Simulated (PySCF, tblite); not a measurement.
# C5H9PS: deprotonation, part 3 of 4

tblite 0.8.0 and PySCF 2.14.0. Atoms count from 0.

## 20. Single point (C₅H₈PS−, [CH-]=C[P@@](C)(=S)C=C): PBE0-D3(BJ)/ma-def2-SVP in N,N-dimethylformamide

Geometry: GFN2-xTB.

Job settings and geometry (Å):

```
{"job": {"kind": "sp", "xc": "PBE0", "basis": "ma-def2-SVP", "d3": "d3bj", "grid": 2, "solvent": "N,N-dimethylformamide"}, "charge": -1, "multiplicity": 1}
C      2.618716    -0.289620    -0.037418
C      1.493579    -0.152268     0.658512
P      0.054017     0.228114    -0.347656
C     -0.577441     1.831492     0.370894
S      0.185157     0.383996    -2.281753
C     -1.304879    -0.865269     0.164756
C     -1.944608    -1.661530    -0.686594
H      3.524307    -0.446003     0.586829
H      1.249868    -0.214316     1.738816
H     -1.508539     2.113337    -0.120931
H      0.176434     2.596481     0.181053
H     -0.738270     1.742650     1.445800
H     -1.491788    -0.917334     1.234135
H     -2.689775    -2.380342    -0.376008
H     -1.723823    -1.600335    -1.740776
```

Log:

```text
final grid: 122688 points
cycle   1  E = -934.0749836123  dE = -7.612e-03  |g| = 8.264e-02  |ddm| = 9.162e+00
cycle   2  E = -934.0732329938  dE =  1.751e-03  |g| = 1.179e-01  |ddm| = 7.100e-01
cycle   3  E = -934.0772918625  dE = -4.059e-03  |g| = 1.410e-02  |ddm| = 6.462e-01
cycle   4  E = -934.0773484090  dE = -5.655e-05  |g| = 4.279e-03  |ddm| = 8.410e-02
cycle   5  E = -934.0773549585  dE = -6.549e-06  |g| = 2.190e-03  |ddm| = 6.548e-02
cycle   6  E = -934.0773565258  dE = -1.567e-06  |g| = 6.833e-04  |ddm| = 2.579e-02
cycle   7  E = -934.0773566682  dE = -1.424e-07  |g| = 2.046e-04  |ddm| = 7.403e-03
cycle   8  E = -934.0773566801  dE = -1.191e-08  |g| = 7.012e-05  |ddm| = 1.848e-03
cycle   9  E = -934.0773566817  dE = -1.614e-09  |g| = 1.449e-05  |ddm| = 9.911e-04
converged SCF energy = -934.0773566817
```

Run time: 23 s. Hardware: 1 thread of Intel Xeon at 2.50GHz, shared host; peak memory 0.76 GiB.

## 21. Single point (C5H8PS−, [CH-]=C[P@@](C)(=S)C=C): PBE0-D3(BJ)/ma-def2-SVP in acetonitrile

Geometry: GFN2-xTB.

The job, as its differences from that of step 20:

```diff
@@ -1,2 +1,2 @@
-{"job": {"kind": "sp", "xc": "PBE0", "basis": "ma-def2-SVP", "d3": "d3bj", "grid": 2, "solvent": "N,N-dimethylformamide"}, "charge": -1, "multiplicity": 1}
+{"job": {"kind": "sp", "xc": "PBE0", "basis": "ma-def2-SVP", "d3": "d3bj", "grid": 2, "solvent": "acetonitrile"}, "charge": -1, "multiplicity": 1}
 C      2.618716    -0.289620    -0.037418
```

Log:

```text
final grid: 122688 points
cycle   1  E = -934.0748274089  dE = -7.577e-03  |g| = 8.255e-02  |ddm| = 9.153e+00
cycle   2  E = -934.0730771180  dE =  1.750e-03  |g| = 1.178e-01  |ddm| = 7.113e-01
cycle   3  E = -934.0771289741  dE = -4.052e-03  |g| = 1.409e-02  |ddm| = 6.477e-01
cycle   4  E = -934.0771853565  dE = -5.638e-05  |g| = 4.267e-03  |ddm| = 8.379e-02
cycle   5  E = -934.0771918532  dE = -6.497e-06  |g| = 2.183e-03  |ddm| = 6.511e-02
cycle   6  E = -934.0771934099  dE = -1.557e-06  |g| = 6.815e-04  |ddm| = 2.572e-02
cycle   7  E = -934.0771935516  dE = -1.416e-07  |g| = 2.040e-04  |ddm| = 7.389e-03
cycle   8  E = -934.0771935634  dE = -1.185e-08  |g| = 6.984e-05  |ddm| = 1.842e-03
cycle   9  E = -934.0771935650  dE = -1.602e-09  |g| = 1.445e-05  |ddm| = 9.889e-04
converged SCF energy = -934.0771935650
```

It took 25 s on 1 thread of Intel Xeon at 2.50GHz, shared host; peak memory 0.76 GiB.

## 22. Deprotonation: PBE0-D3(BJ)/ma-def2-SVP

This step combines the energies above: geometries from GFN2-xTB, zero-point and thermal terms from GFN2-xTB.

Job settings and geometry (Å):

```
{"job": {"kind": "ac", "level": {"xc": "PBE0", "basis": "ma-def2-SVP", "d3": "d3bj", "solvents": ["N,N-dimethylformamide", "acetonitrile"]}}, "charge": 0, "multiplicity": 1}
C      2.576158    -0.384142     0.015762
C      1.426004    -0.115614     0.607669
P     -0.038280     0.318247    -0.386754
C     -0.609289     1.888876     0.388402
S      0.233349     0.394548    -2.301037
C     -1.268796    -0.893742     0.194775
C     -1.876732    -1.689909    -0.666487
H      2.653021    -0.335185    -1.061064
H      3.466743    -0.652176     0.561091
H      1.294037    -0.152853     1.681433
H     -1.530990     2.194830    -0.106001
H      0.152028     2.649656     0.218208
H     -0.782418     1.766382     1.455653
H     -1.452545    -0.928866     1.261021
H     -2.604037    -2.427951    -0.369262
H     -1.653450    -1.614212    -1.720990
```

Output (the driver's rows laid out field by field):

```text
deprotonation site by site, PBE0-D3(BJ)/ma-def2-SVP // GFN2-xTB

row 1
  formula                 C5H8PS
  charge                  -1
  multiplicity            1
  smiles                  C=CP(=C)([S-])C=C
  kept                    yes
  pieces                  1
  point_group             C1
  atom                    3
  element                 C
  electronic              1605.83
  enthalpy                1574.82
  free_energy             1541.75
  solution                N,N-dimethylformamide 1334.99, acetonitrile 1335.28
  share_gas               0.01532
  share_solution          N,N-dimethylformamide 0.5342, acetonitrile 0.5302

row 2
  formula                 C5H8PS
  charge                  -1
  multiplicity            1
  smiles                  C=C=[P@@](C)([S-])C=C
  kept                    yes
  pieces                  1
  point_group             C1
  atom                    1
  element                 C
  electronic              1592.65
  enthalpy                1564.19
  free_energy             1531.43
  solution                N,N-dimethylformamide 1335.33, acetonitrile 1335.58
  share_gas               0.9847
  share_solution          N,N-dimethylformamide 0.4658, acetonitrile 0.4698

row 3
  formula                 C5H8PS
  charge                  -1
  multiplicity            1
  smiles                  [CH-]=C[P@@](C)(=S)C=C
  kept                    yes
  pieces                  1
  point_group             C1
  atom                    0
  element                 C
  electronic              1679.87
  enthalpy                1644.85
  free_energy             1612.13
  solution                N,N-dimethylformamide 1382.27, acetonitrile 1382.63
  share_gas               7.166e-15
  share_solution          N,N-dimethylformamide 2.784e-09, acetonitrile 2.686e-09
```

It took 4.7 min on 1 thread of Intel Xeon at 2.50GHz, shared host; peak memory 0.76 GiB.

Energy needed to remove a proton (kJ/mol, gas phase, 298 K for the thermal columns):

| site | product | electronic | enthalpy | free energy |
| --- | --- | --- | --- | --- |
| C3 | C=CP(=C)([S-])C=C | 1605.8 | 1574.8 | 1541.8 |
| C1 | C=C=[P@@](C)([S-])C=C | 1592.7 | 1564.2 | 1531.4 |
| C0 | [CH-]=C[P@@](C)(=S)C=C | 1679.9 | 1644.8 | 1612.1 |

Free energies in a continuum (kJ/mol, same sign; the bare proton is left unsolvated, so these are no solution acidities or basicities): N,N-dimethylformamide: C3 1335.0, C1 1335.3, C0 1382.3; acetonitrile: C3 1335.3, C1 1335.6, C0 1382.6.

## 23. Single point (C₅H₉PS): wB97X-D3(BJ)/ma-def2-SVP

Geometry: GFN2-xTB.

The job, as its differences from that of step 22:

```diff
@@ -1,2 +1,2 @@
-{"job": {"kind": "ac", "level": {"xc": "PBE0", "basis": "ma-def2-SVP", "d3": "d3bj", "solvents": ["N,N-dimethylformamide", "acetonitrile"]}}, "charge": 0, "multiplicity": 1}
+{"job": {"kind": "sp", "xc": "wB97X", "basis": "ma-def2-SVP", "d3": "d3bj", "grid": 2}, "charge": 0, "multiplicity": 1}
 C      2.576158    -0.384142     0.015762
```

Log:

```text
coarse grid: 14264 points
cycle   1  E = -935.0782773854  dE =  1.103e+00  |g| = 4.546e-01  |ddm| = 5.501e+00
cycle   2  E = -935.1036662902  dE = -2.539e-02  |g| = 4.076e-01  |ddm| = 2.078e+00
cycle   3  E = -935.1508350203  dE = -4.717e-02  |g| = 6.841e-02  |ddm| = 9.701e-01
cycle   4  E = -935.1520422067  dE = -1.207e-03  |g| = 3.115e-02  |ddm| = 1.793e-01
cycle   5  E = -935.1522972200  dE = -2.550e-04  |g| = 4.899e-03  |ddm| = 6.827e-02
cycle   6  E = -935.1523065151  dE = -9.295e-06  |g| = 1.601e-03  |ddm| = 1.784e-02
final grid: 128064 points
cycle   7  E = -935.2551073365  dE = -1.618e-05  |g| = 2.401e-03  |ddm| = 4.386e-02
cycle   8  E = -935.2551083551  dE = -1.019e-06  |g| = 1.613e-03  |ddm| = 7.858e-03
cycle   9  E = -935.2551090307  dE = -6.755e-07  |g| = 1.803e-04  |ddm| = 2.801e-03
cycle  10  E = -935.2551090408  dE = -1.016e-08  |g| = 1.521e-04  |ddm| = 8.220e-04
cycle  11  E = -935.2551090475  dE = -6.672e-09  |g| = 1.807e-05  |ddm| = 3.598e-04
converged SCF energy = -935.2551090475
```

Run time: 23 s. Hardware: 1 thread of Intel Xeon at 2.50GHz, shared host; peak memory 0.71 GiB.

## 24. Single point (C₅H₈PS−, C=CP(=C)([S-])C=C): wB97X-D3(BJ)/ma-def2-SVP

Geometry: GFN2-xTB.

Job settings and geometry (Å):

```
{"job": {"kind": "sp", "xc": "wB97X", "basis": "ma-def2-SVP", "d3": "d3bj", "grid": 2}, "charge": -1, "multiplicity": 1}
C      2.648121    -0.318779     0.029445
C      1.418125    -0.388375     0.520169
P     -0.039313     0.387688    -0.311673
C     -0.640933     1.870070     0.336859
S      0.227951     0.359019    -2.247879
C     -1.288073    -0.835998     0.231052
C     -1.878504    -1.659711    -0.615042
H      2.802912    -0.002863    -0.990813
H      3.527077    -0.603397     0.593771
H      1.247599    -0.687573     1.553652
H     -0.008859     2.697518     0.004181
H     -0.699918     1.838946     1.429754
H     -1.565999    -0.805010     1.280218
H     -2.651289    -2.359919    -0.323214
H     -1.591930    -1.652576    -1.655884
```

Log:

```text
coarse grid: 13640 points
cycle   1  E = -934.4404422527  dE =  1.057e+00  |g| = 5.168e-01  |ddm| = 5.387e+00
cycle   2  E = -934.4935899783  dE = -5.315e-02  |g| = 3.853e-01  |ddm| = 3.087e+00
cycle   3  E = -934.5339385788  dE = -4.035e-02  |g| = 6.781e-02  |ddm| = 1.277e+00
cycle   4  E = -934.5352014722  dE = -1.263e-03  |g| = 2.987e-02  |ddm| = 2.474e-01
cycle   5  E = -934.5354968590  dE = -2.954e-04  |g| = 7.163e-03  |ddm| = 9.375e-02
cycle   6  E = -934.5355161840  dE = -1.933e-05  |g| = 2.978e-03  |ddm| = 3.550e-02
cycle   7  E = -934.5355210298  dE = -4.846e-06  |g| = 8.459e-04  |ddm| = 2.229e-02
final grid: 122688 points
cycle   8  E = -934.6383838647  dE = -1.546e-05  |g| = 2.334e-03  |ddm| = 4.431e-02
cycle   9  E = -934.6383849810  dE = -1.116e-06  |g| = 1.606e-03  |ddm| = 1.117e-02
cycle  10  E = -934.6383856759  dE = -6.949e-07  |g| = 2.127e-04  |ddm| = 3.629e-03
cycle  11  E = -934.6383857138  dE = -3.788e-08  |g| = 1.780e-04  |ddm| = 1.905e-03
cycle  12  E = -934.6383857292  dE = -1.546e-08  |g| = 3.956e-05  |ddm| = 1.026e-03
cycle  13  E = -934.6383857328  dE = -3.550e-09  |g| = 1.562e-05  |ddm| = 9.959e-04
converged SCF energy = -934.6383857328
```

Wall time 24 s (1 thread of Intel Xeon at 2.50GHz, shared host); peak memory 0.68 GiB.

## 25. Single point (C₅H₈PS−, C=C=[P@@](C)([S-])C=C): wB97X-D3(BJ)/ma-def2-SVP

Geometry: GFN2-xTB.

Job settings and geometry (Å):

```
{"job": {"kind": "sp", "xc": "wB97X", "basis": "ma-def2-SVP", "d3": "d3bj", "grid": 2}, "charge": -1, "multiplicity": 1}
C      2.616397    -0.375251     0.110098
C      1.440414    -0.055866     0.649557
P      0.080190     0.281652    -0.440712
C     -0.626988     1.818702     0.324339
S     -0.047592     0.490658    -2.416520
C     -1.162905    -0.912175     0.145552
C     -1.954736    -1.580346    -0.674544
H      2.860308    -0.469118    -0.951092
H      3.465344    -0.574517     0.764830
H     -1.608830     2.021105    -0.105502
H      0.039897     2.650956     0.097801
H     -0.697944     1.693600     1.403139
H     -1.152769    -1.084876     1.215823
H     -2.657684    -2.331810    -0.339483
H     -1.911163    -1.385995    -1.736123
```

Log:

```text
coarse grid: 13640 points
cycle   1  E = -934.4544095769  dE =  9.324e-01  |g| = 4.798e-01  |ddm| = 5.288e+00
cycle   2  E = -934.5091665514  dE = -5.476e-02  |g| = 3.308e-01  |ddm| = 2.461e+00
cycle   3  E = -934.5392677247  dE = -3.010e-02  |g| = 5.157e-02  |ddm| = 1.033e+00
cycle   4  E = -934.5401178356  dE = -8.501e-04  |g| = 2.512e-02  |ddm| = 2.471e-01
cycle   5  E = -934.5403397766  dE = -2.219e-04  |g| = 5.604e-03  |ddm| = 1.112e-01
cycle   6  E = -934.5403574029  dE = -1.763e-05  |g| = 2.745e-03  |ddm| = 6.751e-02
cycle   7  E = -934.5403617171  dE = -4.314e-06  |g| = 8.776e-04  |ddm| = 3.721e-02
final grid: 122688 points
cycle   8  E = -934.6431409676  dE = -1.547e-05  |g| = 2.461e-03  |ddm| = 4.842e-02
cycle   9  E = -934.6431420375  dE = -1.070e-06  |g| = 1.813e-03  |ddm| = 1.074e-02
cycle  10  E = -934.6431429140  dE = -8.765e-07  |g| = 1.754e-04  |ddm| = 4.519e-03
cycle  11  E = -934.6431429441  dE = -3.015e-08  |g| = 1.381e-04  |ddm| = 2.641e-03
cycle  12  E = -934.6431429528  dE = -8.680e-09  |g| = 3.780e-05  |ddm| = 9.133e-04
converged SCF energy = -934.6431429528
```

Run time: 26 s. Hardware: 1 thread of Intel Xeon at 2.50GHz, shared host; peak memory 0.67 GiB.

## 26. Single point (C₅H₈PS−, [CH-]=C[P@@](C)(=S)C=C): wB97X-D3(BJ)/ma-def2-SVP

Geometry: GFN2-xTB.

Job settings and geometry (Å):

```
{"job": {"kind": "sp", "xc": "wB97X", "basis": "ma-def2-SVP", "d3": "d3bj", "grid": 2}, "charge": -1, "multiplicity": 1}
C      2.618716    -0.289620    -0.037418
C      1.493579    -0.152268     0.658512
P      0.054017     0.228114    -0.347656
C     -0.577441     1.831492     0.370894
S      0.185157     0.383996    -2.281753
C     -1.304879    -0.865269     0.164756
C     -1.944608    -1.661530    -0.686594
H      3.524307    -0.446003     0.586829
H      1.249868    -0.214316     1.738816
H     -1.508539     2.113337    -0.120931
H      0.176434     2.596481     0.181053
H     -0.738270     1.742650     1.445800
H     -1.491788    -0.917334     1.234135
H     -2.689775    -2.380342    -0.376008
H     -1.723823    -1.600335    -1.740776
```

Log:

```text
coarse grid: 13640 points
cycle   1  E = -934.3901726626  dE =  1.004e+00  |g| = 5.686e-01  |ddm| = 5.491e+00
cycle   2  E = -934.4283992892  dE = -3.823e-02  |g| = 5.255e-01  |ddm| = 1.721e+01
cycle   3  E = -934.5064247467  dE = -7.803e-02  |g| = 7.766e-02  |ddm| = 9.979e+00
cycle   4  E = -934.5081688877  dE = -1.744e-03  |g| = 3.739e-02  |ddm| = 2.891e-01
cycle   5  E = -934.5086266853  dE = -4.578e-04  |g| = 8.102e-03  |ddm| = 2.584e-01
cycle   6  E = -934.5086629895  dE = -3.630e-05  |g| = 3.253e-03  |ddm| = 2.185e-01
cycle   7  E = -934.5086721257  dE = -9.136e-06  |g| = 1.183e-03  |ddm| = 1.536e-01
final grid: 122688 points
cycle   8  E = -934.6117669190  dE = -1.612e-05  |g| = 2.513e-03  |ddm| = 7.870e-02
cycle   9  E = -934.6117682575  dE = -1.338e-06  |g| = 1.784e-03  |ddm| = 3.868e-02
cycle  10  E = -934.6117691175  dE = -8.601e-07  |g| = 2.353e-04  |ddm| = 1.641e-02
cycle  11  E = -934.6117691738  dE = -5.627e-08  |g| = 1.874e-04  |ddm| = 1.469e-02
cycle  12  E = -934.6117691918  dE = -1.800e-08  |g| = 4.169e-05  |ddm| = 8.418e-03
cycle  13  E = -934.6117691950  dE = -3.148e-09  |g| = 2.485e-05  |ddm| = 5.121e-03
converged SCF energy = -934.6117691950
```

Wall time 25 s (1 thread of Intel Xeon at 2.50GHz, shared host); peak memory 0.67 GiB.

## 27. Deprotonation: wB97X-D3(BJ)/ma-def2-SVP

This step combines the energies above: geometries from GFN2-xTB, zero-point and thermal terms from GFN2-xTB.

Job settings and geometry (Å):

```
{"job": {"kind": "ac", "level": {"xc": "wB97X", "basis": "ma-def2-SVP", "d3": "d3bj"}}, "charge": 0, "multiplicity": 1}
C      2.576158    -0.384142     0.015762
C      1.426004    -0.115614     0.607669
P     -0.038280     0.318247    -0.386754
C     -0.609289     1.888876     0.388402
S      0.233349     0.394548    -2.301037
C     -1.268796    -0.893742     0.194775
C     -1.876732    -1.689909    -0.666487
H      2.653021    -0.335185    -1.061064
H      3.466743    -0.652176     0.561091
H      1.294037    -0.152853     1.681433
H     -1.530990     2.194830    -0.106001
H      0.152028     2.649656     0.218208
H     -0.782418     1.766382     1.455653
H     -1.452545    -0.928866     1.261021
H     -2.604037    -2.427951    -0.369262
H     -1.653450    -1.614212    -1.720990
```

Output (the driver's rows laid out field by field):

```text
deprotonation site by site, wB97X-D3(BJ)/ma-def2-SVP // GFN2-xTB

row 1
  formula                 C5H8PS
  charge                  -1
  multiplicity            1
  smiles                  C=CP(=C)([S-])C=C
  kept                    yes
  pieces                  1
  point_group             C1
  atom                    3
  element                 C
  electronic              1619.21
  enthalpy                1588.19
  free_energy             1555.12
  share_gas               0.02022

row 2
  formula                 C5H8PS
  charge                  -1
  multiplicity            1
  smiles                  C=C=[P@@](C)([S-])C=C
  kept                    yes
  pieces                  1
  point_group             C1
  atom                    1
  element                 C
  electronic              1606.72
  enthalpy                1578.26
  free_energy             1545.5
  share_gas               0.9798

row 3
  formula                 C5H8PS
  charge                  -1
  multiplicity            1
  smiles                  [CH-]=C[P@@](C)(=S)C=C
  kept                    yes
  pieces                  1
  point_group             C1
  atom                    0
  element                 C
  electronic              1689.09
  enthalpy                1654.07
  free_energy             1621.35
  share_gas               5.044e-14
```

Run time: 98 s. Hardware: 1 thread of Intel Xeon at 2.50GHz, shared host; peak memory 0.67 GiB.

Energy needed to remove a proton (kJ/mol, gas phase, 298 K for the thermal columns):

| site | product | electronic | enthalpy | free energy |
| --- | --- | --- | --- | --- |
| C3 | C=CP(=C)([S-])C=C | 1619.2 | 1588.2 | 1555.1 |
| C1 | C=C=[P@@](C)([S-])C=C | 1606.7 | 1578.3 | 1545.5 |
| C0 | [CH-]=C[P@@](C)(=S)C=C | 1689.1 | 1654.1 | 1621.3 |

## 28. Single point (C5H9PS): B97-2/6-31G

Geometry: GFN2-xTB.

The job, as its differences from that of step 27:

```diff
@@ -1,2 +1,2 @@
-{"job": {"kind": "ac", "level": {"xc": "wB97X", "basis": "ma-def2-SVP", "d3": "d3bj"}}, "charge": 0, "multiplicity": 1}
+{"job": {"kind": "sp", "xc": "B97-2", "basis": "6-31G", "grid": 2}, "charge": 0, "multiplicity": 1}
 C      2.576158    -0.384142     0.015762
```

Log:

```text
coarse grid: 14264 points
cycle   1  E = -935.2695461125  dE =  9.762e-01  |g| = 5.156e-01  |ddm| = 3.939e+00
cycle   2  E = -935.1896202032  dE =  7.993e-02  |g| = 7.119e-01  |ddm| = 2.811e+00
cycle   3  E = -935.3502097090  dE = -1.606e-01  |g| = 1.879e-01  |ddm| = 1.981e+00
cycle   4  E = -935.3603453033  dE = -1.014e-02  |g| = 3.375e-02  |ddm| = 2.746e-01
cycle   5  E = -935.3605738103  dE = -2.285e-04  |g| = 1.645e-02  |ddm| = 5.552e-02
cycle   6  E = -935.3606575147  dE = -8.370e-05  |g| = 1.696e-03  |ddm| = 3.037e-02
cycle   7  E = -935.3606584575  dE = -9.428e-07  |g| = 3.175e-04  |ddm| = 3.341e-03
final grid: 128064 points
cycle   8  E = -935.2799758489  dE = -2.091e-05  |g| = 2.929e-03  |ddm| = 2.462e-02
cycle   9  E = -935.2799752851  dE =  5.638e-07  |g| = 3.320e-03  |ddm| = 7.317e-03
cycle  10  E = -935.2799784135  dE = -3.128e-06  |g| = 4.052e-04  |ddm| = 4.383e-03
cycle  11  E = -935.2799784604  dE = -4.698e-08  |g| = 1.535e-04  |ddm| = 1.033e-03
cycle  12  E = -935.2799784661  dE = -5.622e-09  |g| = 7.291e-05  |ddm| = 2.429e-04
converged SCF energy = -935.2799784661
```

Wall time 9.2 s (1 thread of Intel Xeon at 2.50GHz, shared host).

## 29. Single point (C5H8PS−, C=CP(=C)([S-])C=C): B97-2/6-31G

Geometry: GFN2-xTB.

Job settings and geometry (Å):

```
{"job": {"kind": "sp", "xc": "B97-2", "basis": "6-31G", "grid": 2}, "charge": -1, "multiplicity": 1}
C      2.648121    -0.318779     0.029445
C      1.418125    -0.388375     0.520169
P     -0.039313     0.387688    -0.311673
C     -0.640933     1.870070     0.336859
S      0.227951     0.359019    -2.247879
C     -1.288073    -0.835998     0.231052
C     -1.878504    -1.659711    -0.615042
H      2.802912    -0.002863    -0.990813
H      3.527077    -0.603397     0.593771
H      1.247599    -0.687573     1.553652
H     -0.008859     2.697518     0.004181
H     -0.699918     1.838946     1.429754
H     -1.565999    -0.805010     1.280218
H     -2.651289    -2.359919    -0.323214
H     -1.591930    -1.652576    -1.655884
```

Log:

```text
coarse grid: 13640 points
cycle   1  E = -934.5759036839  dE =  1.035e+00  |g| = 6.551e-01  |ddm| = 4.042e+00
cycle   2  E = -934.4269065153  dE =  1.490e-01  |g| = 9.133e-01  |ddm| = 3.290e+00
cycle   3  E = -934.6939706064  dE = -2.671e-01  |g| = 2.757e-01  |ddm| = 2.497e+00
cycle   4  E = -934.7191586384  dE = -2.519e-02  |g| = 2.226e-02  |ddm| = 5.363e-01
cycle   5  E = -934.7192401624  dE = -8.152e-05  |g| = 1.897e-02  |ddm| = 1.048e-01
cycle   6  E = -934.7193493666  dE = -1.092e-04  |g| = 4.505e-03  |ddm| = 3.802e-02
cycle   7  E = -934.7193547349  dE = -5.368e-06  |g| = 2.032e-03  |ddm| = 9.156e-03
final grid: 122688 points
cycle   8  E = -934.6386510636  dE = -1.890e-05  |g| = 4.307e-03  |ddm| = 2.475e-02
cycle   9  E = -934.6386416092  dE =  9.454e-06  |g| = 7.156e-03  |ddm| = 1.694e-02
cycle  10  E = -934.6386566114  dE = -1.500e-05  |g| = 9.708e-04  |ddm| = 1.019e-02
cycle  11  E = -934.6386568751  dE = -2.636e-07  |g| = 1.417e-04  |ddm| = 1.210e-03
cycle  12  E = -934.6386568775  dE = -2.430e-09  |g| = 1.093e-04  |ddm| = 3.019e-04
cycle  13  E = -934.6386568810  dE = -3.523e-09  |g| = 8.634e-06  |ddm| = 1.904e-04
converged SCF energy = -934.6386568810
```

Wall time 8.8 s (1 thread of Intel Xeon at 2.50GHz, shared host).

## 30. Single point (C₅H₉PS): B97-2/6-31G in benzonitrile

Geometry: GFN2-xTB.

Job settings and geometry (Å):

```
{"job": {"kind": "sp", "xc": "B97-2", "basis": "6-31G", "grid": 2, "solvent": "benzonitrile"}, "charge": 0, "multiplicity": 1}
C      2.576158    -0.384142     0.015762
C      1.426004    -0.115614     0.607669
P     -0.038280     0.318247    -0.386754
C     -0.609289     1.888876     0.388402
S      0.233349     0.394548    -2.301037
C     -1.268796    -0.893742     0.194775
C     -1.876732    -1.689909    -0.666487
H      2.653021    -0.335185    -1.061064
H      3.466743    -0.652176     0.561091
H      1.294037    -0.152853     1.681433
H     -1.530990     2.194830    -0.106001
H      0.152028     2.649656     0.218208
H     -0.782418     1.766382     1.455653
H     -1.452545    -0.928866     1.261021
H     -2.604037    -2.427951    -0.369262
H     -1.653450    -1.614212    -1.720990
```

Log:

```text
final grid: 128064 points
cycle   1  E = -935.2944683519  dE = -2.384e-03  |g| = 4.821e-02  |ddm| = 4.688e-01
cycle   2  E = -935.2936521789  dE =  8.162e-04  |g| = 7.174e-02  |ddm| = 2.046e-01
cycle   3  E = -935.2952567000  dE = -1.605e-03  |g| = 9.511e-03  |ddm| = 1.191e-01
cycle   4  E = -935.2952815806  dE = -2.488e-05  |g| = 2.471e-03  |ddm| = 1.495e-02
cycle   5  E = -935.2952833502  dE = -1.770e-06  |g| = 5.896e-04  |ddm| = 3.525e-03
cycle   6  E = -935.2952834525  dE = -1.024e-07  |g| = 1.252e-04  |ddm| = 1.120e-03
cycle   7  E = -935.2952834568  dE = -4.209e-09  |g| = 4.335e-05  |ddm| = 2.156e-04
converged SCF energy = -935.2952834568
```

It took 13 s on 1 thread of Intel Xeon at 2.50GHz, shared host; peak memory 0.71 GiB.

[end of part 3 of 4]
